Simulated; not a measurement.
# SiHg: what a guessed cell relaxes into

Where does this trial cell of SiHg go when cell and atoms are let free?

Computed with an electronic-structure code (DFT PBE, scalar-relativistic, plane waves, PAW, unless a step's input says otherwise).

2 further runs of the same task are left out: 1 that didn't finish, 1 set aside as unsound or not needed.

### 1 The structure to begin with

Symmetry: Pm-3m, No. 221, cubic system. The conventional cell has a = 3.514 Å, b = 3.514 Å, c = 3.514 Å, α = 90.00°, β = 90.00°, γ = 90.00°. Si (site symmetry m-3m) has 8 Hg at 3.04 Å as nearest neighbours. Around Hg (site symmetry m-3m) lie 8 Si at 3.04 Å.

Structure file:

```
CELL_PARAMETERS angstrom
3.51380 0.00000 0.00000
0.00000 3.51380 0.00000
0.00000 0.00000 3.51380
ATOMIC_POSITIONS crystal
Si 0.50000 0.50000 0.50000
Hg 0.00000 0.00000 0.00000
```

Recipe of the guess: species swapped into a database cell of ScRh (Pm-3m, No. 221), with Si on the Sc sites and Hg on the Rh sites. Lengths come from tabulated atomic sizes and are only a guess.

### 2 A first look at the guess

The input, input.yaml:

```yaml
crystal:
  lattice:
    - [3.51379506, 0.0, 0.0]
    - [0.0, 3.51379506, 0.0]
    - [0.0, 0.0, 3.51379506]
  atoms:
    - { symbol: Si, position: [0.5, 0.5, 0.5] }
    - { symbol: Hg, position: [0.0, 0.0, 0.0] }
basis:
  ecutwfc: 420
kpoints:
  mp_grid: { grid: [6, 6, 6] }
hamiltonian:
  xc: pbe
scf:
  occupations: { method: gaussian, width: 0.1 }
  lower_state_search: "off"
output:
  forces: true
  stress: true
  eigenvalues: true
```

The run is started by

```bash
> dft run input.yaml --threads 1 --pin off --max-ram 2048MiB --backend cpu --events-out ev --progress --plain --runs-dir out
```

Standard output (excerpt; [...] marks lines left out):

```text
[...]
SCF converged after 6 iterations
Free energy (F): -14447.911502 eV
[...]
E sigma→0 (E₀):  -14447.903978 eV
Entropy (-TS):   -0.015048 eV (-7.524 meV/atom)
Fermi energy:    11.157389 eV
[...]
--- Forces (eV/Å), atoms counted from 1 ---
  atom   1  Si    -0.00000000    -0.00000000    -0.00000000
  atom   2  Hg    -0.00000000    -0.00000000    -0.00000000
[...]
--- Stress (GPa, compression-positive) ---
       -3.272435      -0.000000       0.000000
       -0.000000      -3.272435       0.000000
        0.000000       0.000000      -3.272435
  P = ⅓ Tr σ = -3.2724 GPa (-32.724 kbar)
--- Band table (eV; the first three rows and the last of 20) ---
  k-point 0: bands = ["-103.6693", "-52.0990", "-52.0990", "-52.0990", "0.6268", "3.9153", "3.9153", "4.6999", "4.6999", "4.6999", "11.8759", "12.1182", "12.1182", "12.1182", "17.2960", "17.2960"]
[...]
```

Run time: 1 s. Hardware: 1 thread of Arm Neoverse V1, shared host; peak memory 0.27 GiB.

The probe gives pressure -3.3 GPa, largest force 0.00 eV/Å, gap on this mesh none (metal). The coarse relaxation is skipped.

### 3 Relaxation on the finer mesh

Changes to input.yaml since step 2:

```diff
@@ -11,3 +11,3 @@
 kpoints:
-  mp_grid: { grid: [6, 6, 6] }
+  mp_grid: { grid: [16, 16, 16] }
 hamiltonian:
@@ -16,3 +16,2 @@
   occupations: { method: gaussian, width: 0.1 }
-  lower_state_search: "off"
 output:
@@ -21 +20,6 @@
   eigenvalues: true
+relax:
+  adjacent_minimum: "off"
+  f_tol: 0.01
+  max_steps: 80
+  cell: { stress_tol: 0.05 }
```

The run is started by

```bash
> dft run input.yaml --threads 1 --pin off --max-ram 2048MiB --backend cpu --events-out ev --progress --plain --runs-dir out
```

Standard output:

```text
Warning: RAYON_NUM_THREADS=1 ignored (pool sized by the plan → 1); use --threads N
Engine: dft, aarch64-unknown-linux-gnu
Pseudopotentials: kind: paw
Pseudopotential: Si, paw, valence charge 4, recommended cutoff 420 eV (normal), Si.paw
Pseudopotential: Hg, paw, valence charge 20, recommended cutoff 420 eV (normal), Hg.paw
Functional definition: PBE
  parameter kappa = 0.804
  parameter beta = 0.06672455060314922
  exchange = pbe_x(kappa = kappa, mu = beta*pi^2/3)
  correlation = pbe_c(beta = beta)
Crystal: 2 atoms, lattice volume = 43.384 Å³
Basis set: ecut = 420 eV, 847 PW (Γ), exchange–correlation on 48×48×48 points (8 copies of the dense FFT grid, shifted against one another)
Bands: 16, of which v1, the nominal top of the filled ones, is band 12 counted from 1 (11 counted from 0)
Symmetry: 48 space group operations
Space group: Pm-3m (ITA 221), of the structure as read, at distance tolerance 3.5e-5 Å
k-points: 165 of 4096
Non-local potential: Si, projectors of the file, l = 0: 2, l = 1: 2, l = 2: 2
Non-local potential: Hg, projectors of the file, l = 0: 3, l = 1: 2, l = 2: 2, l = 3: 1
PAW form: soft (Blöchl's): semilocal exchange-correlation on the pseudo side does not see the compensation charge
PAW one-centre angular grid: Si, 110 points (default); XC on 64 Gauss nodes
PAW one-centre angular grid: Hg, 590 points (default); XC on 64 Gauss nodes
Initial density: superposition of atomic densities (neutral atoms: chi_scale 0, normalization atom), corrected by the library's trained network
Initial wavefunctions: pseudopotential atomic-orbital guess
Functional: x = pbe(κ = 0.804, μ = 0.2195149727645171), c = pbe(β = 0.06672455060314922)
SCF iter   1: F=—  HF=-14447.945939 eV  |F-HF|=—  |Δ(HF+E_count)|=         —  Δρ=1.14e-3  dr2=3.52e-4  ethr=1.77e-3  ⟨swp⟩=5.2  Hψ=12889  notcnv=0
preconditioner: auto → none  [metal: Δε(μ)=0.003 eV  Ē_g=9.961 eV  σ=0.100 eV  W_gap=0.01  n_scr=6 (ndim 8)  ℏωp=22.6 eV  f_vac=0.000  D(μ)=0.89/eV (n_scr^D=6)  sad-step TF]
SCF iter   2: F=—  HF=-14447.946975 eV  |F-HF|=—  |Δ(HF+E_count)|=   1.04e-3  Δρ=6.87e-4  dr2=1.38e-4  ethr=1.47e-6  ⟨swp⟩=2.8  Hψ=6269  notcnv=0
SCF iter   3: F=—  HF=-14447.947074 eV  |F-HF|=—  |Δ(HF+E_count)|=   9.90e-5  Δρ=4.72e-5  dr2=4.93e-7  ethr=5.76e-7  ⟨swp⟩=2.0  Hψ=3929  notcnv=0
SCF iter   4: F=—  HF=-14447.947100 eV  |F-HF|=—  |Δ(HF+E_count)|=   2.69e-5  Δρ=2.10e-5  dr2=1.68e-7  ethr=2.05e-9  ⟨swp⟩=2.0  Hψ=4607  notcnv=0
SCF iter   5: F=—  HF=-14447.947100 eV  |F-HF|=—  |Δ(HF+E_count)|=   5.69e-8  Δρ=1.89e-5  dr2=2.24e-7  ethr=7.00e-10  ⟨swp⟩=2.0  Hψ=4432  notcnv=0
SCF iter   6: F=-14447.947100 eV  HF=-14447.947100 eV  |F-HF|=2.69e-8  |Δ(HF+E_count)|=   5.22e-8  Δρ=7.70e-6  dr2=3.31e-8  ethr=4.17e-10  ⟨swp⟩=3.1  Hψ=9791  notcnv=0
SCF 1 converged in 6 iterations: F = -14447.947100 eV  dr2 = 3.31e-8
relax step   1: F+E_penalty+E_count = -14447.94710041 eV  Δ(F+E_penalty+E_count) = +0.000e0 eV  max|allowed force component| = 1.003e-30 eV/Å  Δτ_max = 0.0000 Å  P = -3.087 GPa  Ω = 43.384 Å³  (6 SCF iters, dr2 threshold 1.00e-7 eV, accepted)
Crystal: 2 atoms, lattice volume = 40.487 Å³
Basis set: ecut = 420 eV, 751 PW (Γ), exchange–correlation on 48×48×48 points (8 copies of the dense FFT grid, shifted against one another)
Initial density: handed on by an earlier stage of this run
Initial wavefunctions: those handed on with the density
iter 1 solved again at ethr=6.84e-5 eV; its pass at ethr=3.10e-3 eV (dr2=1.64e-2 eV) is discarded
SCF iter   1: F=—  HF=-14447.975851 eV  |F-HF|=—  |Δ(HF+E_count)|=         —  Δρ=4.60e-3  dr2=1.71e-2  ethr=6.84e-5  ⟨swp⟩=1.0  Hψ=16468  notcnv=0
preconditioner: auto → none  [metal: Δε(μ)=0.004 eV  Ē_g=10.252 eV  σ=0.100 eV  W_gap=0.02  n_scr=6 (ndim 8)  ℏωp=23.3 eV  f_vac=0.000  D(μ)=0.79/eV (n_scr^D=6)]
SCF iter   2: F=—  HF=-14447.971479 eV  |F-HF|=—  |Δ(HF+E_count)|=   4.37e-3  Δρ=2.78e-3  dr2=3.26e-3  ethr=6.84e-5  ⟨swp⟩=2.1  Hψ=3921  notcnv=0
SCF iter   3: F=—  HF=-14447.970471 eV  |F-HF|=—  |Δ(HF+E_count)|=   1.01e-3  Δρ=5.19e-4  dr2=6.05e-5  ethr=1.36e-5  ⟨swp⟩=2.6  Hψ=5453  notcnv=0
SCF iter   4: F=—  HF=-14447.970489 eV  |F-HF|=—  |Δ(HF+E_count)|=   1.79e-5  Δρ=1.21e-4  dr2=2.81e-6  ethr=2.52e-7  ⟨swp⟩=2.3  Hψ=4310  notcnv=0
SCF iter   5: F=-14447.970489 eV  HF=-14447.970489 eV  |F-HF|=2.07e-9  |Δ(HF+E_count)|=   8.30e-7  Δρ=1.17e-5  dr2=2.28e-8  ethr=8.33e-10  ⟨swp⟩=6.0  Hψ=12506  notcnv=0
SCF 2 converged in 5 iterations: F = -14447.970489 eV  dr2 = 2.28e-8
relax step   2: F+E_penalty+E_count = -14447.97048943 eV  Δ(F+E_penalty+E_count) = -2.339e-2 eV  max|allowed force component| = 4.109e-32 eV/Å  Δτ_max = 0.0000 Å  P = +0.872 GPa  Ω = 40.487 Å³  energy of the carried Pulay correction = +6.847e-4 eV  (5 SCF iters, dr2 threshold 2.00e-7 eV, accepted)
Crystal: 2 atoms, lattice volume = 41.092 Å³
Basis set: ecut = 420 eV, 799 PW (Γ), exchange–correlation on 48×48×48 points (8 copies of the dense FFT grid, shifted against one another)
iter 1 solved again at ethr=3.15e-6 eV; its pass at ethr=3.10e-3 eV (dr2=7.55e-4 eV) is discarded
SCF iter   1: F=—  HF=-14447.972004 eV  |F-HF|=—  |Δ(HF+E_count)|=         —  Δρ=1.01e-3  dr2=8.59e-4  ethr=3.15e-6  ⟨swp⟩=2.0  Hψ=16038  notcnv=0
preconditioner: auto → none  [metal: Δε(μ)=0.006 eV  Ē_g=10.277 eV  σ=0.100 eV  W_gap=0.03  n_scr=6 (ndim 8)  ℏωp=23.2 eV  f_vac=0.000  D(μ)=0.84/eV (n_scr^D=6)]
SCF iter   2: F=—  HF=-14447.971782 eV  |F-HF|=—  |Δ(HF+E_count)|=   2.22e-4  Δρ=6.17e-4  dr2=1.62e-4  ethr=3.15e-6  ⟨swp⟩=2.1  Hψ=3855  notcnv=0
SCF iter   3: F=—  HF=-14447.971759 eV  |F-HF|=—  |Δ(HF+E_count)|=   2.36e-5  Δρ=1.14e-4  dr2=3.18e-6  ethr=6.75e-7  ⟨swp⟩=2.1  Hψ=3941  notcnv=0
SCF iter   4: F=-14447.971758 eV  HF=-14447.971758 eV  |F-HF|=4.61e-9  |Δ(HF+E_count)|=   6.98e-7  Δρ=3.00e-5  dr2=1.82e-7  ethr=8.33e-10  ⟨swp⟩=5.8  Hψ=12347  notcnv=0
SCF 3 converged in 4 iterations: F = -14447.971758 eV  dr2 = 1.82e-7
relax step   3: F+E_penalty+E_count = -14447.97175798 eV  Δ(F+E_penalty+E_count) = -1.269e-3 eV  max|allowed force component| = 2.835e-31 eV/Å  Δτ_max = 0.0000 Å  P = -0.107 GPa  Ω = 41.092 Å³  energy of the carried Pulay correction = +5.379e-4 eV  (4 SCF iters, dr2 threshold 2.00e-7 eV, accepted)
Crystal: 2 atoms, lattice volume = 41.025 Å³
iter 1 solved again at ethr=2.67e-8 eV; its pass at ethr=3.10e-3 eV (dr2=6.41e-6 eV) is discarded
SCF iter   1: F=—  HF=-14447.971775 eV  |F-HF|=—  |Δ(HF+E_count)|=         —  Δρ=1.20e-4  dr2=1.11e-5  ethr=2.67e-8  ⟨swp⟩=2.0  Hψ=15662  notcnv=0
preconditioner: auto → none  [metal: Δε(μ)=0.009 eV  Ē_g=10.263 eV  σ=0.100 eV  W_gap=0.05  n_scr=6 (ndim 8)  ℏωp=23.2 eV  f_vac=0.000  D(μ)=0.83/eV (n_scr^D=6)]
SCF iter   2: F=—  HF=-14447.971798 eV  |F-HF|=—  |Δ(HF+E_count)|=   2.27e-5  Δρ=6.65e-5  dr2=2.15e-6  ethr=2.67e-8  ⟨swp⟩=2.3  Hψ=4492  notcnv=0
SCF iter   3: F=-14447.971797 eV  HF=-14447.971797 eV  |F-HF|=7.85e-9  |Δ(HF+E_count)|=   6.82e-7  Δρ=5.79e-6  dr2=9.97e-9  ethr=1.19e-10  ⟨swp⟩=3.7  Hψ=11473  notcnv=0
SCF 4 converged in 3 iterations: F = -14447.971797 eV  dr2 = 9.97e-9
relax step   4: F+E_penalty+E_count = -14447.97179703 eV  Δ(F+E_penalty+E_count) = -3.905e-5 eV  max|allowed force component| = 2.252e-30 eV/Å  Δτ_max = 0.0000 Å  P = -0.003 GPa  Ω = 41.025 Å³  energy of the carried Pulay correction = +5.541e-4 eV  (3 SCF iters, dr2 threshold 2.86e-8 eV, accepted)
Initial wavefunctions: pseudopotential atomic-orbital guess (no wavefunctions were taken with the density)
iter 1 solved again at ethr=7.98e-9 eV; its pass at ethr=3.10e-3 eV (dr2=1.91e-6 eV) is discarded
SCF iter   1: F=—  HF=-14447.971218 eV  |F-HF|=—  |Δ(HF+E_count)|=         —  Δρ=1.20e-4  dr2=1.08e-6  ethr=7.98e-9  ⟨swp⟩=3.6  Hψ=20576  notcnv=0
preconditioner: auto → none  [metal: Δε(μ)=0.008 eV  Ē_g=10.265 eV  σ=0.100 eV  W_gap=0.05  n_scr=6 (ndim 8)  ℏωp=23.2 eV  f_vac=0.000  D(μ)=0.84/eV (n_scr^D=6)]
SCF iter   2: F=—  HF=-14447.971243 eV  |F-HF|=—  |Δ(HF+E_count)|=   2.59e-5  Δρ=5.46e-5  dr2=2.17e-7  ethr=4.49e-9  ⟨swp⟩=2.3  Hψ=4562  notcnv=0
SCF iter   3: F=—  HF=-14447.971244 eV  |F-HF|=—  |Δ(HF+E_count)|=   2.48e-7  Δρ=1.66e-5  dr2=7.51e-8  ethr=9.05e-10  ⟨swp⟩=2.0  Hψ=3802  notcnv=0
SCF iter   4: F=—  HF=-14447.971244 eV  |F-HF|=—  |Δ(HF+E_count)|=   4.32e-9  Δρ=4.04e-6  dr2=1.35e-9  ethr=3.13e-10  ⟨swp⟩=2.1  Hψ=3918  notcnv=0
SCF iter   5: F=—  HF=-14447.971244 eV  |F-HF|=—  |Δ(HF+E_count)|=   2.32e-9  Δρ=9.33e-7  dr2=7.62e-11  ethr=5.64e-12  ⟨swp⟩=2.0  Hψ=4290  notcnv=0
SCF iter   6: F=-14447.971244 eV  HF=-14447.971244 eV  |F-HF|=0.00e0  |Δ(HF+E_count)|=  1.75e-10  Δρ=8.42e-8  dr2=9.26e-13  ethr=1.00e-12  ⟨swp⟩=5.2  Hψ=10620  notcnv=0
SCF 5 converged in 6 iterations: F = -14447.971244 eV  dr2 = 9.26e-13
relax step   5: F+E_penalty+E_count = -14447.97124369 eV  Δ(F+E_penalty+E_count) = +5.533e-4 eV  max|allowed force component| = 3.451e-31 eV/Å  Δτ_max = 0.0000 Å  P = -0.004 GPa  Ω = 41.025 Å³  stress off target by 3.64e-3 GPa  SCF on the basis re-selected at this cell (its energy is not comparable with the rows above)  (6 SCF iters)
basis re-selected at this cell: Δ(F+E_penalty+E_count) = +5.533e-4 eV, ΔP = -0.001 GPa vs the last step (what re-selecting the basis moved, of the pressure what is left beyond the Pulay correction that the steps carried, after the strain that the cell walked since its last selection, with what the two solves' SCF thresholds leave and, on support functions, any second-order correction that the steps lacked; it is no measure of the basis error at this ecutwfc). This SCF's stress stands 3.64e-3 GPa from its target on what of the cell is left free (relax.cell.stress_tol is 5.00e-2 GPa) and its largest allowed force component is 3.45e-31 eV/Å (relax.f_tol is 1.00e-2 eV/Å): within both
SCF converged after 6 iterations
Free energy (F): -14447.971244 eV
Harris-Foulkes:  -14447.971244 eV  (|F-HF|=0.00e0)
Internal energy: -14447.967068 eV  (E = F + TS)
E sigma→0 (E₀):  -14447.969156 eV
Entropy (-TS):   -0.004176 eV (-2.088 meV/atom)
Fermi energy:    12.321784 eV
--- Per-component energies (eV) ---
  E_band       = -415.984175
  E_kinetic    = 640.460780
  E_local      = -3043.185357  (includes V_loc(G=0)·N_el)
  E_nonlocal   = 97.428308
  E_hartree    = 1319.959541
  E_xc         = -275.364487
  E_vxc        = -308.633920  (∫ρ·V_xc dr)
  E_paw        = -10455.425111  (= ΣΔE_a)
  E_vpaw       = -441.974095  (= ΣTr[D̂ρ^β])
  E_aug_tail   = 0.000993  (compensation charges beyond the density's cutoff)
  E_ewald      = -2731.841736
  E_smearing   = -0.004176  (= −TS)
  E_closure    = -0.000000  (closes the sum)
  Σ components = -14447.971244   (vs F -14447.971244, Δ=0.00e0)
--- Forces (eV/Å), atoms counted from 1 ---
  atom   1  Si    -0.00000000    -0.00000000    -0.00000000
  atom   2  Hg    -0.00000000    -0.00000000    -0.00000000
  max |Σ_I F_I| component: 1.41e-30 eV/Å
--- Stress (GPa, compression-positive) ---
       -0.003637      -0.000000       0.000000
       -0.000000      -0.003637       0.000000
        0.000000       0.000000      -0.003637
  P = ⅓ Tr σ = -0.0036 GPa (-0.036 kbar)
--- Band table (eV; the first three rows and the last of 165) ---
  k-point 0: bands = ["-102.9057", "-51.3366", "-51.3366", "-51.3366", "1.1235", "4.5814", "4.5814", "5.4762", "5.4762", "5.4762", "13.0481", "13.0481", "13.0481", "13.2089", "18.2777", "18.2777"]
  k-point 1: bands = ["-102.9057", "-51.3368", "-51.3366", "-51.3366", "1.1749", "4.5864", "4.5992", "5.4580", "5.4580", "5.4781", "12.1244", "13.1145", "13.1145", "13.9614", "18.2676", "18.5437"]
  k-point 2: bands = ["-102.9057", "-51.3376", "-51.3365", "-51.3365", "1.3279", "4.6007", "4.6487", "5.4069", "5.4069", "5.4834", "11.0487", "13.3095", "13.3095", "14.5750", "18.2384", "19.2722"]
  k-point 164: bands = ["-102.9054", "-51.3426", "-51.3426", "-51.3426", "4.3152", "4.3152", "4.3152", "5.8999", "5.8999", "7.2578", "12.0979", "12.6302", "12.6302", "12.6302", "13.0498", "13.0498"]
--- Relaxed structure (4 steps of the walk, 4 accepted, 1 SCFs on fresh bases) ---
  F+E_penalty+E_count = -14447.97124369 eV   max|allowed force component| = 3.451e-31 eV/Å   (the final SCF, on the basis selected at the relaxed cell)
  cell:  # Å, volume = 41.0247 Å³
    - [3.4489083156170004, 3.2098832406453932e-34, -8.9876730738071e-34]
    - [5.7777898331617076e-34, 3.4489083156170004, 0.0]
    - [-3.851859888774472e-34, 0.0, 3.4489083156170004]
  atoms:
    - { symbol: Si, position: [0.49999999999999994, 0.49999999999999994, 0.49999999999999994] }
    - { symbol: Hg, position: [-9.135089513859055e-36, -1.1418861892323241e-36, 1.1418861892323819e-36] }
```

It took 31 s on 1 thread of Arm Neoverse V1, shared host; peak memory 0.39 GiB.

Step by step:

| step | E - E(step 1) (eV/cell) | largest force component (eV/Å) | pressure (GPa) | volume (Å³) |
| --- | --- | --- | --- | --- |
| 1 | 0.0000 | 0.0000 | -3.09 | 43.38 |
| 2 | -0.0234 | 0.0000 | 0.87 | 40.49 |
| 3 | -0.0247 | 0.0000 | -0.11 | 41.09 |
| 4 | -0.0247 | 0.0000 | 0.00 | 41.02 |
| 5 | -0.0241 | 0.0000 | 0.00 | 41.02 |

Step 1 is the start. Step 5 repeats the geometry before it on a plane-wave basis chosen anew for that cell, so its energy need not be comparable with the rows above.

|  | before | after | change |
| --- | --- | --- | --- |
| a (Å) | 3.514 | 3.449 | -1.8 % |
| b (Å) | 3.514 | 3.449 | -1.8 % |
| c (Å) | 3.514 | 3.449 | -1.8 % |
| volume (Å³/atom) | 21.69 | 20.51 | -5.4 % |
| shortest distance (Å) | 3.043 | 2.987 | -1.8 % |
| space group (0.01 Å) | Pm-3m | Pm-3m | same |

The run keeps the 48 symmetry operations of the start, so it could not have lowered the symmetry.

### 4 Changed: xc rpbe, ecutwfc left out

Changes to input.yaml since step 3:

```diff
@@ -8,4 +8,2 @@
     - { symbol: Hg, position: [0.0, 0.0, 0.0] }
-basis:
-  ecutwfc: 420
 kpoints:
@@ -13,3 +11,3 @@
 hamiltonian:
-  xc: pbe
+  xc: rpbe
 scf:
@@ -18,4 +16,4 @@
   forces: true
+  eigenvalues: true
   stress: true
-  eigenvalues: true
 relax:
```

The run is started by

```bash
> dft run input.yaml --threads 1 --pin off --max-ram 2048MiB --backend cpu --events-out ev --progress --plain --runs-dir out
```

Standard output (excerpt; [...] marks lines left out):

```text
Warning: RAYON_NUM_THREADS=1 ignored (pool sized by the plan → 1); use --threads N
[...]
[... 3 set-up lines as earlier in the session ...]
Functional definition: RPBE
[...]
Crystal: 2 atoms, lattice volume = 43.384 Å³
Basis set: ecut = 420 eV, 847 PW (Γ), exchange–correlation on 48×48×48 points (8 copies of the dense FFT grid, shifted against one another)
Bands: 16, of which v1, the nominal top of the filled ones, is band 12 counted from 1 (11 counted from 0)
[... 2 set-up lines as earlier in the session ...]
k-points: 165 of 4096
[...]
SCF iter   1: F=—  HF=-14465.558805 eV  |F-HF|=—  |Δ(HF+E_count)|=         —  Δρ=2.36e-3  dr2=2.07e-3  ethr=1.77e-3  ⟨swp⟩=5.2  Hψ=12878  notcnv=0
[...]
       -0.013691       0.000000       0.000000
        0.000000      -0.013691       0.000000
        0.000000       0.000000      -0.013691
  P = ⅓ Tr σ = -0.0137 GPa (-0.137 kbar)
--- Band table (eV; the first three rows and the last of 165) ---
  k-point 0: bands = ["-103.2116", "-51.6781", "-51.6781", "-51.6781", "0.9568", "4.2853", "4.2853", "5.1132", "5.1132", "5.1132", "12.6378", "12.6378", "12.6378", "12.6380", "17.7975", "17.7975"]
[...]
--- Relaxed structure (3 steps of the walk, 3 accepted, 1 SCFs on fresh bases) ---
  F+E_penalty+E_count = -14465.56424588 eV   max|allowed force component| = 6.738e-31 eV/Å   (the final SCF, on the basis selected at the relaxed cell)
  cell:  # Å, volume = 42.3145 Å³
    - [3.4846823279347374, -8.9876730738071e-34, -1.925929944387236e-34]
    - [-1.4123486258839729e-33, 3.4846823279347374, 0.0]
    - [-1.925929944387236e-34, 0.0, 3.4846823279347374]
  atoms:
    - { symbol: Si, position: [0.49999999999999994, 0.49999999999999994, 0.49999999999999994] }
    - { symbol: Hg, position: [-4.567544756929321e-36, 5.7094309461593136e-37, -2.8547154730806302e-37] }
```

Run time: 26 s. Hardware: 1 thread of Arm Neoverse V1, shared host; peak memory 0.39 GiB.

| run | ending | energy change | pressure (GPa) | gap (eV) | force (eV/Å) | cycles | time |
| --- | --- | --- | --- | --- | --- | --- | --- |
| step 3 | converged | - | 0.0 | 0.00 | 0.00 | - | 31 s |
| variant | converged | not comparable | 0.0 | 0.00 | 0.00 | - | 26 s |

Total energies don't compare across a change of functional; the final volume goes from 41.02 to 42.31 Å³.

### 5 Outcome

| quantity | value |
| --- | --- |
| symmetry at the end (tolerance 0.05 Å) | space group Pm-3m (No. 221) |
| conventional cell | a = 3.449 Å, b = 3.449 Å, c = 3.449 Å, α = 90.00°, β = 90.00°, γ = 90.00° |
| volume | 20.51 Å³/atom |
| energy over the elements | +0.64 eV/atom |
| gap on the mesh | none (metal) |

What this shows: The space group Pm-3m (No. 221) is kept, and the volume per atom shrinks by 5.4 % from the first guess. The formation energy is positive, so the separate elements lie lower. No finished test with a distortion of lower symmetry is shown, so the end may be a saddle point. The runs treat Hg without spin-orbit coupling.
